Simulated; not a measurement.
# B: what a guessed cell relaxes into, part 2 of 2

The task: take a trial cell of B to zero force and stress.

DFT PBE, scalar-relativistic, plane waves, PAW.

## Step 4: Final relaxation

The end of the coarse run is made exact in the group found at a tolerance of 0.06 Å and reduced to its primitive cell, now 1 atoms.

The input, input.yaml:

```yaml
crystal:
  lattice:
    - [1.8897156601, 0.0, 0.0]
    - [0.0, 1.8897156601, 0.0]
    - [0.0, 0.0, 1.8897156601]
  atoms:
    - { symbol: B, position: [0.5, 0.5, 0.5] }
basis:
  ecutwfc: 420
kpoints:
  mp_grid: { grid: [28, 28, 28] }
hamiltonian:
  xc: pbe
scf:
  occupations: { method: gaussian, width: 0.1 }
output:
  forces: true
  stress: true
  eigenvalues: true
relax:
  adjacent_minimum: "off"
  f_tol: 0.01
  max_steps: 80
  cell: { stress_tol: 0.05 }
```

Command:

```sh
> dft run input.yaml --threads 1 --pin off --max-ram 2560MiB --backend cpu --events-out ev --progress --plain --runs-dir out
```

The program printed:

```text
Warning: RAYON_NUM_THREADS=1 ignored (pool sized by the plan → 1); use --threads N
Engine: dft, x86_64-unknown-linux-gnu
Pseudopotentials: kind: paw
Pseudopotential: B, paw, valence charge 3, recommended cutoff 420 eV (normal), B.paw
Functional definition: PBE
  parameter kappa = 0.804
  parameter beta = 0.06672455060314922
  exchange = pbe_x(kappa = kappa, mu = beta*pi^2/3)
  correlation = pbe_c(beta = beta)
Crystal: 1 atoms, lattice volume = 6.748 Å³
Basis set: ecut = 420 eV, 123 PW (Γ), exchange–correlation on 30×30×30 points (8 copies of the dense FFT grid, shifted against one another)
Bands: 6, of which v1, the nominal top of the filled ones, is band 2 counted from 1 (1 counted from 0)
Symmetry: 48 space group operations
Space group: Pm-3m (ITA 221), of the structure as read, at distance tolerance 1.9e-5 Å
k-points: 680 of 21952
Non-local potential: B, projectors of the file, l = 0: 2, l = 1: 2, l = 2: 1
PAW form: soft (Blöchl's): semilocal exchange-correlation on the pseudo side does not see the compensation charge
PAW one-centre angular grid: B, 110 points (default); XC on 64 Gauss nodes
Initial density: superposition of atomic densities (neutral atoms: chi_scale 0, normalization atom), corrected by the library's trained network
Initial wavefunctions: pseudopotential atomic-orbital guess
Functional: x = pbe(κ = 0.804, μ = 0.2195149727645171), c = pbe(β = 0.06672455060314922)
SCF iter   1: F=—  HF=-154.818168 eV  |F-HF|=—  |Δ(HF+E_count)|=         —  Δρ=2.49e-3  dr2=1.31e-4  ethr=1.77e-3  ⟨swp⟩=4.4  Hψ=30584  notcnv=0
preconditioner: auto → none  [metal: Δε(μ)=0.018 eV  Ē_g=22.961 eV  σ=0.100 eV  W_gap=0.10  n_scr=0 (ndim 8)  ℏωp=24.8 eV  f_vac=0.000  D(μ)=0.39/eV (n_scr^D=0)]
SCF iter   2: F=—  HF=-154.818241 eV  |F-HF|=—  |Δ(HF+E_count)|=   7.35e-5  Δρ=1.29e-3  dr2=3.35e-5  ethr=4.36e-6  ⟨swp⟩=1.3  Hψ=9772  notcnv=0
SCF iter   3: F=—  HF=-154.818294 eV  |F-HF|=—  |Δ(HF+E_count)|=   5.27e-5  Δρ=1.28e-4  dr2=8.89e-7  ethr=1.12e-6  ⟨swp⟩=1.9  Hψ=5086  notcnv=0
SCF iter   4: F=—  HF=-154.818294 eV  |F-HF|=—  |Δ(HF+E_count)|=   9.25e-8  Δρ=5.57e-5  dr2=1.70e-7  ethr=2.96e-8  ⟨swp⟩=1.0  Hψ=4100  notcnv=0
iter 5 did not close the SCF: its close was put off for the readings that it lacked (scf_convergence_deferred on its scf_iter line)
SCF iter   5: F=-154.818294 eV  HF=-154.818294 eV  |F-HF|=2.33e-11  |Δ(HF+E_count)|=   4.44e-8  Δρ=1.69e-6  dr2=1.06e-10  ethr=5.65e-9  ⟨swp⟩=1.9  Hψ=5062  notcnv=0
SCF iter   6: F=-154.818294 eV  HF=-154.818294 eV  |F-HF|=1.99e-13  |Δ(HF+E_count)|=  5.14e-11  Δρ=1.86e-7  dr2=1.38e-12  ethr=3.52e-12  ⟨swp⟩=1.9  Hψ=13726  notcnv=0
SCF 1 converged in 6 iterations: F = -154.818294 eV  dr2 = 1.38e-12
relax step   1: F+E_penalty+E_count = -154.81829390 eV  Δ(F+E_penalty+E_count) = +0.000e0 eV  max|allowed force component| = 0.000e0 eV/Å  Δτ_max = 0.0000 Å  P = -1.731 GPa  Ω = 6.748 Å³  (6 SCF iters, dr2 threshold 1.00e-7 eV, accepted)
Crystal: 1 atoms, lattice volume = 6.720 Å³
Initial density: handed on by an earlier stage of this run
Initial wavefunctions: those handed on with the density
iter 1 solved again at ethr=1.58e-7 eV; its pass at ethr=3.10e-3 eV (dr2=4.75e-6 eV) is discarded
SCF iter   1: F=—  HF=-154.818566 eV  |F-HF|=—  |Δ(HF+E_count)|=         —  Δρ=3.17e-4  dr2=4.77e-6  ethr=1.58e-7  ⟨swp⟩=1.0  Hψ=35178  notcnv=0
preconditioner: auto → none  [metal: Δε(μ)=0.020 eV  Ē_g=23.028 eV  σ=0.100 eV  W_gap=0.11  n_scr=0 (ndim 8)  ℏωp=24.8 eV  f_vac=0.000  D(μ)=0.39/eV (n_scr^D=0)]
SCF iter   2: F=—  HF=-154.818561 eV  |F-HF|=—  |Δ(HF+E_count)|=   4.93e-6  Δρ=1.45e-4  dr2=9.60e-7  ethr=1.58e-7  ⟨swp⟩=1.0  Hψ=4080  notcnv=0
SCF iter   3: F=-154.818560 eV  HF=-154.818560 eV  |F-HF|=5.27e-10  |Δ(HF+E_count)|=   2.11e-7  Δρ=7.33e-6  dr2=1.28e-9  ethr=3.33e-9  ⟨swp⟩=2.5  Hψ=12206  notcnv=0
SCF 2 converged in 3 iterations: F = -154.818560 eV  dr2 = 1.28e-9
relax step   2: F+E_penalty+E_count = -154.81856049 eV  Δ(F+E_penalty+E_count) = -2.666e-4 eV  max|allowed force component| = 0.000e0 eV/Å  Δτ_max = 0.0000 Å  P = -0.768 GPa  Ω = 6.720 Å³  energy of the carried Pulay correction = +4.743e-5 eV  (3 SCF iters, dr2 threshold 1.00e-7 eV, accepted)
Crystal: 1 atoms, lattice volume = 6.698 Å³
iter 1 solved again at ethr=1.01e-7 eV; its pass at ethr=3.10e-3 eV (dr2=3.04e-6 eV) is discarded
SCF iter   1: F=—  HF=-154.818656 eV  |F-HF|=—  |Δ(HF+E_count)|=         —  Δρ=2.56e-4  dr2=3.05e-6  ethr=1.01e-7  ⟨swp⟩=1.0  Hψ=35175  notcnv=0
preconditioner: auto → none  [metal: Δε(μ)=0.022 eV  Ē_g=23.080 eV  σ=0.100 eV  W_gap=0.12  n_scr=0 (ndim 8)  ℏωp=24.9 eV  f_vac=0.000  D(μ)=0.39/eV (n_scr^D=0)]
SCF iter   2: F=—  HF=-154.818651 eV  |F-HF|=—  |Δ(HF+E_count)|=   4.48e-6  Δρ=1.18e-4  dr2=6.21e-7  ethr=1.01e-7  ⟨swp⟩=1.0  Hψ=4080  notcnv=0
SCF iter   3: F=-154.818651 eV  HF=-154.818651 eV  |F-HF|=3.50e-10  |Δ(HF+E_count)|=   1.23e-7  Δρ=5.97e-6  dr2=8.48e-10  ethr=3.33e-9  ⟨swp⟩=2.5  Hψ=12199  notcnv=0
SCF 3 converged in 3 iterations: F = -154.818651 eV  dr2 = 8.48e-10
relax step   3: F+E_penalty+E_count = -154.81865102 eV  Δ(F+E_penalty+E_count) = -9.053e-5 eV  max|allowed force component| = 0.000e0 eV/Å  Δτ_max = 0.0000 Å  P = +0.007 GPa  Ω = 6.698 Å³  energy of the carried Pulay correction = +8.510e-5 eV  (3 SCF iters, dr2 threshold 1.00e-7 eV, accepted)
Initial wavefunctions: pseudopotential atomic-orbital guess (no wavefunctions were taken with the density)
iter 1 solved again at ethr=5.14e-8 eV; its pass at ethr=3.10e-3 eV (dr2=1.54e-6 eV) is discarded
SCF iter   1: F=—  HF=-154.818569 eV  |F-HF|=—  |Δ(HF+E_count)|=         —  Δρ=2.02e-5  dr2=3.65e-9  ethr=5.14e-8  ⟨swp⟩=2.0  Hψ=41483  notcnv=0
SCF iter   2: F=—  HF=-154.818565 eV  |F-HF|=—  |Δ(HF+E_count)|=   3.94e-6  Δρ=1.02e-5  dr2=9.00e-10  ethr=1.22e-10  ⟨swp⟩=2.0  Hψ=4916  notcnv=0
SCF iter   3: F=-154.818565 eV  HF=-154.818565 eV  |F-HF|=3.67e-12  |Δ(HF+E_count)|=   3.84e-9  Δρ=3.27e-7  dr2=9.45e-13  ethr=1.00e-12  ⟨swp⟩=3.3  Hψ=13538  notcnv=0
SCF 4 converged in 3 iterations: F = -154.818565 eV  dr2 = 9.45e-13
relax step   4: F+E_penalty+E_count = -154.81856468 eV  Δ(F+E_penalty+E_count) = +8.634e-5 eV  max|allowed force component| = 0.000e0 eV/Å  Δτ_max = 0.0000 Å  P = -0.003 GPa  Ω = 6.698 Å³  stress off target by 3.13e-3 GPa  SCF on the basis re-selected at this cell (its energy is not comparable with the rows above)  (3 SCF iters)
basis re-selected at this cell: Δ(F+E_penalty+E_count) = +8.634e-5 eV, ΔP = -0.010 GPa vs the last step (what re-selecting the basis moved, of the pressure what is left beyond the Pulay correction that the steps carried, after the strain that the cell walked since its last selection, with what the two solves' SCF thresholds leave and, on support functions, any second-order correction that the steps lacked; it is no measure of the basis error at this ecutwfc). This SCF's stress stands 3.13e-3 GPa from its target on what of the cell is left free (relax.cell.stress_tol is 5.00e-2 GPa) and its largest allowed force component is 0.00e0 eV/Å (relax.f_tol is 1.00e-2 eV/Å): within both
SCF converged after 3 iterations
Free energy (F): -154.818565 eV
Harris-Foulkes:  -154.818565 eV  (|F-HF|=3.67e-12)
Internal energy: -154.816621 eV  (E = F + TS)
E sigma→0 (E₀):  -154.817593 eV
Entropy (-TS):   -0.001944 eV (-1.944 meV/atom)
Fermi energy:    10.462230 eV
--- Per-component energies (eV) ---
  E_band       = 13.696427
  E_kinetic    = 46.796249
  E_local      = -7.081378  (includes V_loc(G=0)·N_el)
  E_nonlocal   = 12.270192
  E_hartree    = 1.002308
  E_xc         = -31.776589
  E_vxc        = -37.718217  (∫ρ·V_xc dr)
  E_paw        = -78.493536  (= ΣΔE_a)
  E_vpaw       = -2.575033  (= ΣTr[D̂ρ^β])
  E_aug_tail   = -0.000003  (compensation charges beyond the density's cutoff)
  E_ewald      = -97.533863
  E_smearing   = -0.001944  (= −TS)
  E_closure    = 0.000000  (closes the sum)
  Σ components = -154.818565   (vs F -154.818565, Δ=0.00e0)
--- Forces (eV/Å), atoms counted from 1 ---
  atom   1  B      0.00000000     0.00000000     0.00000000
  max |Σ_I F_I| component: 1.97e-31 eV/Å
--- Stress (GPa, compression-positive) ---
       -0.003134       0.000000       0.000000
        0.000000      -0.003134       0.000000
        0.000000       0.000000      -0.003134
  P = ⅓ Tr σ = -0.0031 GPa (-0.031 kbar)
--- Band table (eV; the first three rows and the last of 680) ---
  k-point 0: bands = ["-5.3309", "24.0530", "24.0530", "24.0530", "34.4778", "34.4778"]
  k-point 1: bands = ["-5.2875", "23.5721", "24.0894", "24.0894", "34.5283", "35.0048"]
  k-point 2: bands = ["-5.1573", "22.3553", "24.1975", "24.1975", "34.6785", "36.3573"]
  k-point 679: bands = ["13.8619", "13.8619", "13.8619", "27.0311", "27.0311", "27.0311"]
--- Relaxed structure (3 steps of the walk, 3 accepted, 1 SCFs on fresh bases) ---
  F+E_penalty+E_count = -154.81856468 eV   max|allowed force component| = 0.000e0 eV/Å   (the final SCF, on the basis selected at the relaxed cell)
  cell:  # Å, volume = 6.6979 Å³
    - [1.8850104386329352, -1.2839532962581572e-34, 0.0]
    - [-1.2839532962581572e-34, 1.8850104386329352, 0.0]
    - [1.6049416203226965e-35, 0.0, 1.8850104386329352]
  atoms:
    - { symbol: B, position: [0.5, 0.5, 0.5] }
```

It took 28 s on 1 thread of Intel Xeon at 2.50GHz (Skylake/Cascade Lake), shared host; peak memory 0.35 GiB.

The steps of the relaxation:

| step | energy from step 1 (eV/cell) | largest force component (eV/Å) | pressure (GPa) | volume (Å³) |
| --- | --- | --- | --- | --- |
| 1 | 0.0000 | 0.0000 | -1.73 | 6.75 |
| 2 | -0.0003 | 0.0000 | -0.77 | 6.72 |
| 3 | -0.0004 | 0.0000 | 0.01 | 6.70 |
| 4 | -0.0003 | 0.0000 | 0.00 | 6.70 |

Step 1 is the start. Step 4 repeats the geometry before it on a plane-wave basis chosen anew for that cell, so its energy need not be comparable with the rows above.

|  | before | after | change |
| --- | --- | --- | --- |
| a (Å) | 1.890 | 1.885 | -0.2 % |
| b (Å) | 1.890 | 1.885 | -0.2 % |
| c (Å) | 1.890 | 1.885 | -0.2 % |
| volume (Å³/atom) | 6.75 | 6.70 | -0.7 % |
| shortest distance (Å) | 1.890 | 1.885 | -0.2 % |
| space group (0.01 Å) | Pm-3m | Pm-3m | same |

The run keeps the 48 symmetry operations of the start, so it could not have lowered the symmetry.

## Step 5: What came out

What follows sums up all 2 parts. Changes of volume or cell count from the first structure of part 1.

```
                              quantity                                                                      value
symmetry at the end (tolerance 0.05 Å)                                                space group Pm-3m (No. 221)
                     conventional cell  a = 1.885 Å, b = 1.885 Å, c = 1.885 Å, α = 90.00°, β = 90.00°, γ = 90.00°
                                volume                                                               6.70 Å³/atom
        energy over the standard state                                                              +1.10 eV/atom
                       gap on the mesh                                                               none (metal)
```

**Reading.** The symmetry goes from space group P4_2/mmc (No. 131) to space group Pm-3m (No. 221), and the volume per atom shrinks by 19.2 % from the first guess. It lies above the element's standard state, so it is metastable at best. No finished test with a distortion of lower symmetry is shown, so the end may be a saddle point.
